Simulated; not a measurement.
**Ra2HN (Ba2HN-type): response to moved atoms and strain**

Aim: move atoms of Ra2HN (Ba2HN-type) or strain its cell, and read the forces, the stress and the rise in energy. The cell was built by placing the elements on the sites of a structure type; the runs don't test whether it is the stable form.

Computed with an electronic-structure code (DFT PBE, scalar-relativistic, plane waves, PAW, unless a step's input says otherwise).

1 further run of the same task is left out (it didn't finish).

## (1) The starting structure

It takes space group R-3m (No. 166, trigonal). Conventional cell: a = 4.149 Å, b = 4.149 Å, c = 21.411 Å, α = 90.00°, β = 90.00°, γ = 120.00°. Around Ra (site symmetry 3m) lie 3 N at 2.86 Å and 3 H at 3.12 Å. H (site symmetry -3m) has 6 Ra at 3.12 Å as nearest neighbours. N (site symmetry -3m) is surrounded by 6 Ra at 2.86 Å.

Structure file:

```cif
data_structure
_symmetry_space_group_name_H-M 'R-3m:H'
_symmetry_Int_Tables_number 166
_cell_length_a 4.1492
_cell_length_b 4.1492
_cell_length_c 21.4115
_cell_angle_alpha 90.000
_cell_angle_beta 90.000
_cell_angle_gamma 120.000
_cell_volume 319.23
loop_
_atom_site_label
_atom_site_type_symbol
_atom_site_symmetry_multiplicity
_atom_site_Wyckoff_symbol
_atom_site_fract_x
_atom_site_fract_y
_atom_site_fract_z
_atom_site_occupancy
Ra1 Ra 6 c 0.33333 0.66667 0.90647 1
H1 H 3 a 0.00000 0.00000 0.00000 1
N1 N 3 b 0.66667 0.33333 0.83333 1
```

An earlier run at PBE left this cell at 26.603 Å³/atom and -0.01 GPa (6×6×6 mesh).

The changes: atom 3 (H) moved 0.02 Å along x; atom 4 (N) moved 0.12 Å along y; strain e1 = +0.02, atoms carried along; strain e1 = +0.03, atoms carried along; all atoms moved at random (σ = 0.06 Å), cell strained at random (1 %); all atoms moved at random (σ = 0.15 Å), cell strained at random (1 %).

## (2) Atom 3 (H) moved 0.02 Å along x

input.yaml reads:

```yaml
crystal:
  lattice:
    - [2.07460257, 1.1977723523, 7.1371511691]
    - [-2.07460257, 1.1977723523, 7.1371511691]
    - [0.0, -2.3955447045, 7.1371511691]
  atoms:
    - { symbol: Ra, position: [0.2398068479, 0.2398068479, 0.2398068479] }
    - { symbol: Ra, position: [0.7601931521, 0.7601931521, 0.7601931521] }
    - { symbol: H, position: [0.0048202003, -0.0048202003, 0.0] }
    - { symbol: "N", position: [0.5, 0.5, 0.5] }
basis:
  ecutwfc: 600
  ecutrho_ratio: 5
kpoints:
  mp_grid: { grid: [6, 6, 6] }
hamiltonian:
  xc: pbe
scf:
  occupations: { method: gaussian, width: 0.05 }
output:
  forces: true
  stress: true
  eigenvalues: true
  write_density: true
  write_potential: true
  elf: true
  volumetric_format: npy
```

Started as:

```
dft run input.yaml --threads 2 --pin off --max-ram 3072MiB --backend cpu --events-out ev --progress --plain --runs-dir out
```

Output:

```text
Warning: RAYON_NUM_THREADS=2 ignored (pool sized by the plan → 2); use --threads N
basis.fft_grid_basis auto: the FFT boxes are laid along the combinations [[1, -1, 0], [0, 1, 0], [0, -1, 1]] of the cell's own vectors, 4.149, 7.528 and 4.149 Å long. The dense box has 40×72×40 points. Along the cell's own vectors, as sized, it would have 72×72×72, 3.24 times as many. Of the 2 symmetry operations that the crystal satisfies within crystal.symmetry.tolerance (time reversal apart; of a slab, those that keep its plane) the dense box along the cell's own vectors carries 2, and the one as laid loses 1 of those. basis.fft_grid_basis: typed keeps the cell's own vectors: state it where this run's energies or levels are differenced outside the engine with another run's, or held beside a run that keeps those vectors. Those combinations have planes normal to reciprocal vector 3, as the cell's own vectors have. Each planar average written beside output.write_density, output.write_potential has a row for each plane of the box: 40. The volumetric files lie along those combinations, not along the cell's own vectors: a cube or XSF file states them, and fields.json those of NumPy files.
Engine: dft, x86_64-unknown-linux-gnu
Pseudopotentials: kind: paw
Pseudopotential: Ra, paw, valence charge 20, recommended cutoff 540 eV (normal), Ra.paw
Pseudopotential: H, paw, valence charge 1, recommended cutoff 420 eV (normal), H.paw
Pseudopotential: N, paw, valence charge 5, recommended cutoff 420 eV (normal), N.paw
Functional definition: PBE
  parameter kappa = 0.804
  parameter beta = 0.06672455060314922
  exchange = pbe_x(kappa = kappa, mu = beta*pi^2/3)
  correlation = pbe_c(beta = beta)
Crystal: 4 atoms, lattice volume = 106.411 Å³
Basis set: ecut = 600 eV, 3509 PW (Γ), FFT grids on a1−a2, a2, −a2+a3, exchange–correlation on 80×144×80 points (8 copies of the dense FFT grid, shifted against one another)
Bands: 28, of which v1, the nominal top of the filled ones, is band 23 counted from 1 (22 counted from 0)
Symmetry: 2 space group operations
Space group: C2 (ITA 5), of the structure as read, at distance tolerance 4.7e-5 Å
k-points: 68 of 216 (time reversal used)
Non-local potential: Ra, projectors of the file, l = 0: 3, l = 1: 3, l = 2: 3, l = 3: 3
Non-local potential: H, projectors of the file, l = 0: 2, l = 1: 1
Non-local potential: N, projectors of the file, l = 0: 2, l = 1: 2, l = 2: 1
PAW form: soft (Blöchl's): semilocal exchange-correlation on the pseudo side does not see the compensation charge
PAW one-centre angular grid: Ra, 590 points (default); XC on 64 Gauss nodes
PAW one-centre angular grid: H, 110 points (default); XC on 64 Gauss nodes
PAW one-centre angular grid: N, 110 points (default); XC on 64 Gauss nodes
Initial density: superposition of atomic densities (chi_scale 0.1, normalization cell, long waves kept (reshape's long-wave potential 0.18 eV rms))
Initial wavefunctions: pseudopotential atomic-orbital guess
Functional: x = pbe(κ = 0.804, μ = 0.2195149727645171), c = pbe(β = 0.06672455060314922)
SCF iter   1: F=—  HF=-31117.818587 eV  |F-HF|=—  |Δ(HF+E_count)|=         —  Δρ=3.94e-2  dr2=1.69e0  ethr=3.10e-3  ⟨swp⟩=8.0  Hψ=9306  notcnv=0
preconditioner: auto → Resta (q_TF=auto, 2.372 Å⁻¹)  ε∞=3.6  [insulator: Δε(μ)=0.674 eV  Ē_g=10.518 eV  σ=0.050 eV  W_gap=1.00  n_scr=28 (ndim 8)  ℏωp=16.9 eV  f_vac=0.000  D(μ)=0.00/eV (n_scr^D=0)  ε∞_Penn≈3.6]
SCF iter   2: F=—  HF=-31117.538329 eV  |F-HF|=—  |Δ(HF+E_count)|=   2.80e-1  Δρ=1.89e-2  dr2=4.76e-1  ethr=3.10e-3  ⟨swp⟩=2.0  Hψ=2775  notcnv=0  defer=50
SCF iter   3: F=—  HF=-31117.493492 eV  |F-HF|=—  |Δ(HF+E_count)|=   4.48e-2  Δρ=4.13e-3  dr2=2.19e-2  ethr=1.04e-3  ⟨swp⟩=2.2  Hψ=2708  notcnv=0  defer=68
SCF iter   4: F=—  HF=-31117.506935 eV  |F-HF|=—  |Δ(HF+E_count)|=   1.34e-2  Δρ=1.23e-3  dr2=2.55e-3  ethr=4.76e-5  ⟨swp⟩=2.4  Hψ=3154  notcnv=0  defer=68
SCF iter   5: F=—  HF=-31117.509239 eV  |F-HF|=—  |Δ(HF+E_count)|=   2.30e-3  Δρ=2.36e-4  dr2=5.82e-5  ethr=5.53e-6  ⟨swp⟩=2.1  Hψ=2873  notcnv=0  defer=68
SCF iter   6: F=—  HF=-31117.509333 eV  |F-HF|=—  |Δ(HF+E_count)|=   9.45e-5  Δρ=7.94e-5  dr2=5.91e-6  ethr=1.26e-7  ⟨swp⟩=2.3  Hψ=2949  notcnv=0  defer=68
SCF iter   7: F=—  HF=-31117.509341 eV  |F-HF|=—  |Δ(HF+E_count)|=   7.77e-6  Δρ=2.01e-5  dr2=5.67e-7  ethr=1.28e-8  ⟨swp⟩=2.0  Hψ=3400  notcnv=0  defer=68
SCF iter   8: F=-31117.509341 eV  HF=-31117.509341 eV  |F-HF|=1.70e-8  |Δ(HF+E_count)|=   3.33e-7  Δρ=6.93e-6  dr2=5.49e-8  ethr=2.17e-10  ⟨swp⟩=16.8  Hψ=16873  notcnv=0
SCF 1 converged in 8 iterations: F = -31117.509341 eV  dr2 = 5.49e-8
SCF converged after 8 iterations
Free energy (F): -31117.509341 eV
Harris-Foulkes:  -31117.509341 eV  (|F-HF|=1.70e-8)
Internal energy: -31117.509341 eV  (E = F + TS)
E sigma→0 (E₀):  -31117.509341 eV
Fermi energy:    10.263880 eV
--- Per-component energies (eV) ---
  E_band       = -1088.296627
  E_kinetic    = 791.688844
  E_local      = -6383.381434  (includes V_loc(G=0)·N_el)
  E_nonlocal   = 1018.173514
  E_hartree    = 2413.361447
  E_xc         = -1266.837709
  E_vxc        = -478.866537  (∫ρ·V_xc dr)
  E_paw        = -22983.630152  (= ΣΔE_a)
  E_vpaw       = -862.630156  (= ΣTr[D̂ρ^β])
  E_aug_tail   = 0.000467  (compensation charges beyond the density's cutoff)
  E_ewald      = -4706.884317
  E_smearing   = -0.000000  (= −TS)
  E_closure    = -0.000000  (closes the sum)
  Σ components = -31117.509341   (vs F -31117.509341, Δ=0.00e0)
--- Forces (eV/Å), atoms counted from 1 ---
  atom   1  Ra     0.00083643    -0.00012197    -0.00010390
  atom   2  Ra     0.00083643     0.00012197     0.00010390
  atom   3  H     -0.01306542     0.00000000     0.00000000
  atom   4  N      0.01139219     0.00000000     0.00000000
  max |Σ_I F_I| component: 3.75e-7 eV/Å
--- Stress (GPa, compression-positive) ---
       -0.008436       0.000000       0.000000
        0.000000      -0.009175       0.000901
        0.000000       0.000901      -0.022883
  P = ⅓ Tr σ = -0.0135 GPa (-0.135 kbar)
--- Band table (eV; the first three rows and the last of 68) ---
  k-point 0: bands = ["-53.2370", "-53.2368", "-53.2327", "-53.2327", "-53.2322", "-53.2322", "-53.2210", "-53.2210", "-53.2202", "-53.2202", "-19.3627", "-19.2535", "-2.9599", "-0.7114", "-0.7113", "-0.6413", "-0.5729", "-0.5729", "0.0083", "6.7276", "8.0169", "9.0620", "9.0621", "12.4701", "12.6666", "13.5380", "13.5380", "13.6492"]
  k-point 1: bands = ["-53.2369", "-53.2368", "-53.2327", "-53.2326", "-53.2323", "-53.2322", "-53.2210", "-53.2210", "-53.2203", "-53.2202", "-19.3378", "-19.2423", "-2.8978", "-1.1745", "-1.0018", "-0.8120", "-0.6510", "-0.6187", "0.3377", "6.7713", "8.4822", "9.1841", "9.2997", "12.1020", "12.5002", "13.0750", "13.4794", "13.8047"]
  k-point 2: bands = ["-53.2368", "-53.2367", "-53.2327", "-53.2325", "-53.2323", "-53.2321", "-53.2210", "-53.2209", "-53.2202", "-53.2201", "-19.2832", "-19.2241", "-2.9183", "-1.6533", "-1.3553", "-0.9878", "-0.7801", "-0.7242", "0.3330", "7.1135", "8.9186", "9.3663", "9.3712", "11.4483", "12.4115", "12.9453", "13.6849", "14.3553"]
  k-point 67: bands = ["-53.2369", "-53.2369", "-53.2327", "-53.2327", "-53.2322", "-53.2322", "-53.2210", "-53.2210", "-53.2202", "-53.2202", "-19.3504", "-19.2662", "-2.8279", "-1.0772", "-0.6887", "-0.6887", "-0.5968", "-0.5968", "0.2872", "6.6745", "8.7376", "9.0790", "9.0790", "10.6963", "12.8590", "13.6320", "13.6324", "13.8868"]
```

Wall time 14 s (2 threads of Intel Xeon Platinum 8488C (Sapphire Rapids), shared host); peak memory 0.76 GiB.

Read off: volume 26.603 Å³/atom, pressure -0.01 GPa, mesh gap 0.87 eV.

The maps below are laid out on this run's own conventional cell (a, b, c = 7.187, 4.149, 7.528 Å).

Density in a lattice plane of the grid's cell (edges 7.19 and 7.53 Å, at 0.000 of the third edge), which holds Ra and H and N.

Values in e/Å³, 12 rows by 12 columns:
```
 0.30  0.11  0.08  0.17  0.19  0.09  0.03  0.02  0.01  0.02  0.07  0.23
 0.07  0.11  0.59  1.67  1.34  0.31  0.05  0.02  0.02  0.03  0.05  0.07
 0.05  0.44  4.18 13.69  3.54  0.39  0.06  0.05  0.04  0.19  0.03  0.02
 0.08  0.71  6.50  8.48  1.37  0.21  0.18  0.20  0.10  0.05  0.03  0.02
 0.07  0.33  0.99  0.80  0.25  0.39  1.43  1.00  0.21  0.06  0.03  0.03
 0.06  0.08  0.12  0.09  0.21  1.54  3.52  1.54  0.21  0.09  0.12  0.08
 0.07  0.03  0.03  0.06  0.21  1.00  1.43  0.39  0.25  0.80  0.99  0.33
 0.08  0.02  0.03  0.05  0.10  0.20  0.18  0.21  1.37  8.48  6.50  0.71
 0.05  0.02  0.03  0.19  0.04  0.05  0.06  0.39  3.54 13.69  4.18  0.44
 0.07  0.07  0.05  0.03  0.02  0.02  0.05  0.31  1.33  1.67  0.59  0.11
 0.30  0.23  0.07  0.02  0.01  0.02  0.03  0.09  0.19  0.17  0.08  0.11
 1.73  0.32  0.07  0.03  0.03  0.02  0.02  0.02  0.03  0.03  0.07  0.32
```
Columns run along the first of these edges and rows up along the second, over one cell in 12 and 12 even steps from the bottom left corner. Atoms in the plane (fractional): Ra at (0.24, 0.72), Ra at (0.76, 0.28), H at (0.00, 0.00), N at (0.50, 0.50).

ELF in the same plane.

Ten even steps from '0' (0.01) to '9' (1.00):
```
9983001211000000015999
9721256653100000003799
4114676776300000001367
0147643576300000000011
0376300366201110000000
1575100464124421000000
1576324641367653100000
0367776413788875210000
0135653137766875200000
0001111378404873111100
0000002578667731356531
0000012578887314677763
1000001356763146423675
1000000124421464001575
0000000011102663003673
0110000000003675346741
4763100000003677676411
9997300000001356652127
9999510000000112100389
9998300000000000003899
```
Columns run along the first of these edges and rows up along the second, over one cell in 22 and 20 even steps from the bottom left corner. Atoms in the plane (fractional): Ra at (0.24, 0.72), Ra at (0.76, 0.28), H at (0.00, 0.00), N at (0.50, 0.50).

Both are smooth fields of the valence electrons: close to the nuclei they are not physical.

Maxima of ELF outside the ion cores: 1.00 at H; 0.83 in the shell around N, 0.7 Å from N.

## (3) Atom 4 (N) moved 0.12 Å along y

Edit input.yaml of step 2 so:

```diff
@@ -8,4 +8,4 @@
     - { symbol: Ra, position: [0.7601931521, 0.7601931521, 0.7601931521] }
-    - { symbol: H, position: [0.0048202003, -0.0048202003, 0.0] }
-    - { symbol: "N", position: [0.5, 0.5, 0.5] }
+    - { symbol: H, position: [0.0, 0.0, 0.0] }
+    - { symbol: "N", position: [0.5166976638, 0.5166976638, 0.4666046725] }
 basis:
@@ -23,5 +23 @@
   eigenvalues: true
-  write_density: true
-  write_potential: true
-  elf: true
-  volumetric_format: npy
```

Started as:

```
dft run input.yaml --threads 2 --pin off --max-ram 3072MiB --backend cpu --events-out ev --progress --plain --runs-dir out
```

Output, shortened:

```text
Warning: RAYON_NUM_THREADS=2 ignored (pool sized by the plan → 2); use --threads N
[...]
[... 5 set-up lines as earlier in the session ...]
[...]
Crystal: 4 atoms, lattice volume = 106.411 Å³
Basis set: ecut = 600 eV, 3509 PW (Γ), FFT grids on a1−a3, a2−a3, a3, exchange–correlation on 80×80×144 points (8 copies of the dense FFT grid, shifted against one another)
Bands: 28, of which v1, the nominal top of the filled ones, is band 23 counted from 1 (22 counted from 0)
[... 1 set-up line as earlier in the session ...]
Space group: Cm (ITA 8), of the structure as read, at distance tolerance 4.7e-5 Å
k-points: 68 of 216 (time reversal used)
[...]
SCF iter   1: F=—  HF=-31117.814199 eV  |F-HF|=—  |Δ(HF+E_count)|=         —  Δρ=3.94e-2  dr2=1.69e0  ethr=3.10e-3  ⟨swp⟩=8.0  Hψ=9288  notcnv=0
[...]
SCF iter   8: F=-31117.502928 eV  HF=-31117.502928 eV  |F-HF|=1.14e-8  |Δ(HF+E_count)|=   3.23e-7  Δρ=6.91e-6  dr2=5.35e-8  ethr=2.17e-10  ⟨swp⟩=7.5  Hψ=9553  notcnv=0
[...]
SCF converged after 8 iterations
Free energy (F): -31117.502928 eV
[...]
E sigma→0 (E₀):  -31117.502928 eV
Fermi energy:    10.261350 eV
[...]
--- Forces (eV/Å), atoms counted from 1 ---
  atom   1  Ra     0.00000000     0.00397423     0.02726041
  atom   2  Ra     0.00000000     0.04285144    -0.03166564
  atom   3  H      0.00000000     0.06772298    -0.00004774
  atom   4  N      0.00000000    -0.11454430     0.00445310
[...]
--- Stress (GPa, compression-positive) ---
        0.026000       0.000000       0.000000
        0.000000       0.080084      -0.105547
        0.000000      -0.105547       0.079266
  P = ⅓ Tr σ = 0.0618 GPa (0.618 kbar)
--- Band table (eV; the first three rows and the last of 68) ---
[... band rows left out ...]
[...]
```

It took 11 s on 2 threads of Intel Xeon Platinum 8488C (Sapphire Rapids), shared host; peak memory 0.77 GiB.

Result: volume 26.603 Å³/atom, pressure 0.06 GPa, gap on the mesh 0.88 eV.

Forces on the atoms, as numbers:

```
atom  x (eV/Å)  y (eV/Å)  z (eV/Å)
 Ra1     0.000     0.004     0.027
 Ra2     0.000     0.043    -0.032
  H3     0.000     0.068     0.000
  N4     0.000    -0.115     0.004
```

## (4) Strain e1 = +0.02, atoms carried along

Edit input.yaml of step 3 so:

```diff
@@ -2,4 +2,4 @@
   lattice:
-    - [2.07460257, 1.1977723523, 7.1371511691]
-    - [-2.07460257, 1.1977723523, 7.1371511691]
+    - [2.1160946214, 1.1977723523, 7.1371511691]
+    - [-2.1160946214, 1.1977723523, 7.1371511691]
     - [0.0, -2.3955447045, 7.1371511691]
@@ -9,3 +9,3 @@
     - { symbol: H, position: [0.0, 0.0, 0.0] }
-    - { symbol: "N", position: [0.5166976638, 0.5166976638, 0.4666046725] }
+    - { symbol: "N", position: [0.5, 0.5, 0.5] }
 basis:
```

Started as:

```
dft run input.yaml --threads 2 --pin off --max-ram 3072MiB --backend cpu --events-out ev --progress --plain --runs-dir out
```

Output, shortened:

```text
Warning: RAYON_NUM_THREADS=2 ignored (pool sized by the plan → 2); use --threads N
[...]
[... 5 set-up lines as earlier in the session ...]
[...]
Crystal: 4 atoms, lattice volume = 108.539 Å³
Basis set: ecut = 600 eV, 3629 PW (Γ), FFT grids on a1−a3, a2−a3, a3, exchange–correlation on 80×80×144 points (8 copies of the dense FFT grid, shifted against one another)
Bands: 28, of which v1, the nominal top of the filled ones, is band 23 counted from 1 (22 counted from 0)
Symmetry: 4 space group operations
Space group: C2/m (ITA 12), of the structure as read, at distance tolerance 4.8e-5 Å
k-points: 68 of 216
[...]
SCF iter   1: F=—  HF=-31117.815570 eV  |F-HF|=—  |Δ(HF+E_count)|=         —  Δρ=3.97e-2  dr2=1.74e0  ethr=3.10e-3  ⟨swp⟩=8.0  Hψ=9284  notcnv=0
[...]
SCF iter   8: F=-31117.500794 eV  HF=-31117.500794 eV  |F-HF|=9.73e-9  |Δ(HF+E_count)|=   3.71e-7  Δρ=7.19e-6  dr2=5.74e-8  ethr=2.17e-10  ⟨swp⟩=7.7  Hψ=9559  notcnv=0
[...]
SCF converged after 8 iterations
Free energy (F): -31117.500794 eV
[...]
E sigma→0 (E₀):  -31117.500794 eV
Fermi energy:    10.029254 eV
[...]
--- Forces (eV/Å), atoms counted from 1 ---
  atom   1  Ra     0.00000000     0.01767983    -0.05746908
  atom   2  Ra     0.00000000    -0.01767983     0.05746908
  atom   3  H      0.00000000     0.00000000     0.00000000
  atom   4  N      0.00000000     0.00000000     0.00000000
[...]
--- Stress (GPa, compression-positive) ---
       -1.275289       0.000000       0.000000
        0.000000      -0.435052      -0.004000
        0.000000      -0.004000      -0.466552
  P = ⅓ Tr σ = -0.7256 GPa (-7.256 kbar)
--- Band table (eV; the first three rows and the last of 68) ---
[... band rows left out ...]
[...]
```

Wall time 7.4 s (2 threads of Intel Xeon Platinum 8488C (Sapphire Rapids), shared host); peak memory 0.81 GiB.

Read off: volume 27.135 Å³/atom, pressure -0.73 GPa, gap on the mesh 0.84 eV.

Forces on the atoms, as numbers:

```
atom  x (eV/Å)  y (eV/Å)  z (eV/Å)
 Ra1     0.000     0.018    -0.057
 Ra2     0.000    -0.018     0.057
```

## (5) Strain e1 = +0.03, atoms carried along

Edit input.yaml of step 4 so:

```diff
@@ -2,4 +2,4 @@
   lattice:
-    - [2.1160946214, 1.1977723523, 7.1371511691]
-    - [-2.1160946214, 1.1977723523, 7.1371511691]
+    - [2.1368406471, 1.1977723523, 7.1371511691]
+    - [-2.1368406471, 1.1977723523, 7.1371511691]
     - [0.0, -2.3955447045, 7.1371511691]
```

Started as:

```
dft run input.yaml --threads 2 --pin off --max-ram 3072MiB --backend cpu --events-out ev --progress --plain --runs-dir out
```

Output, shortened:

```text
Warning: RAYON_NUM_THREADS=2 ignored (pool sized by the plan → 2); use --threads N
[...]
[... 5 set-up lines as earlier in the session ...]
[...]
Crystal: 4 atoms, lattice volume = 109.603 Å³
Basis set: ecut = 600 eV, 3673 PW (Γ), FFT grids on a1−a3, a2−a3, a3, exchange–correlation on 80×80×144 points (8 copies of the dense FFT grid, shifted against one another)
Bands: 28, of which v1, the nominal top of the filled ones, is band 23 counted from 1 (22 counted from 0)
[... 2 set-up lines as earlier in the session ...]
k-points: 68 of 216
[...]
SCF iter   1: F=—  HF=-31117.808955 eV  |F-HF|=—  |Δ(HF+E_count)|=         —  Δρ=3.99e-2  dr2=1.76e0  ethr=3.10e-3  ⟨swp⟩=7.8  Hψ=9283  notcnv=0
[...]
SCF iter   8: F=-31117.490366 eV  HF=-31117.490366 eV  |F-HF|=5.35e-9  |Δ(HF+E_count)|=   3.88e-7  Δρ=7.31e-6  dr2=5.85e-8  ethr=2.17e-10  ⟨swp⟩=7.8  Hψ=9591  notcnv=0
[...]
SCF converged after 8 iterations
Free energy (F): -31117.490366 eV
[...]
E sigma→0 (E₀):  -31117.490366 eV
Fermi energy:    9.915808 eV
[...]
--- Forces (eV/Å), atoms counted from 1 ---
  atom   1  Ra     0.00000000     0.02761107    -0.08443420
  atom   2  Ra     0.00000000    -0.02761107     0.08443420
  atom   3  H      0.00000000     0.00000000     0.00000000
  atom   4  N      0.00000000     0.00000000     0.00000000
[...]
--- Stress (GPa, compression-positive) ---
       -1.860107       0.000000       0.000000
        0.000000      -0.637994       0.008436
        0.000000       0.008436      -0.665057
  P = ⅓ Tr σ = -1.0544 GPa (-10.544 kbar)
--- Band table (eV; the first three rows and the last of 68) ---
[... band rows left out ...]
[...]
```

Run time: 7.2 s. Hardware: 2 threads of Intel Xeon Platinum 8488C (Sapphire Rapids), shared host; peak memory 0.82 GiB.

Read off: volume 27.401 Å³/atom, pressure -1.05 GPa, gap on the mesh 0.83 eV.

Forces on the atoms, as numbers:

```
atom  x (eV/Å)  y (eV/Å)  z (eV/Å)
 Ra1     0.000     0.028    -0.084
 Ra2     0.000    -0.028     0.084
```

(Part 1 of 2 ends here.)
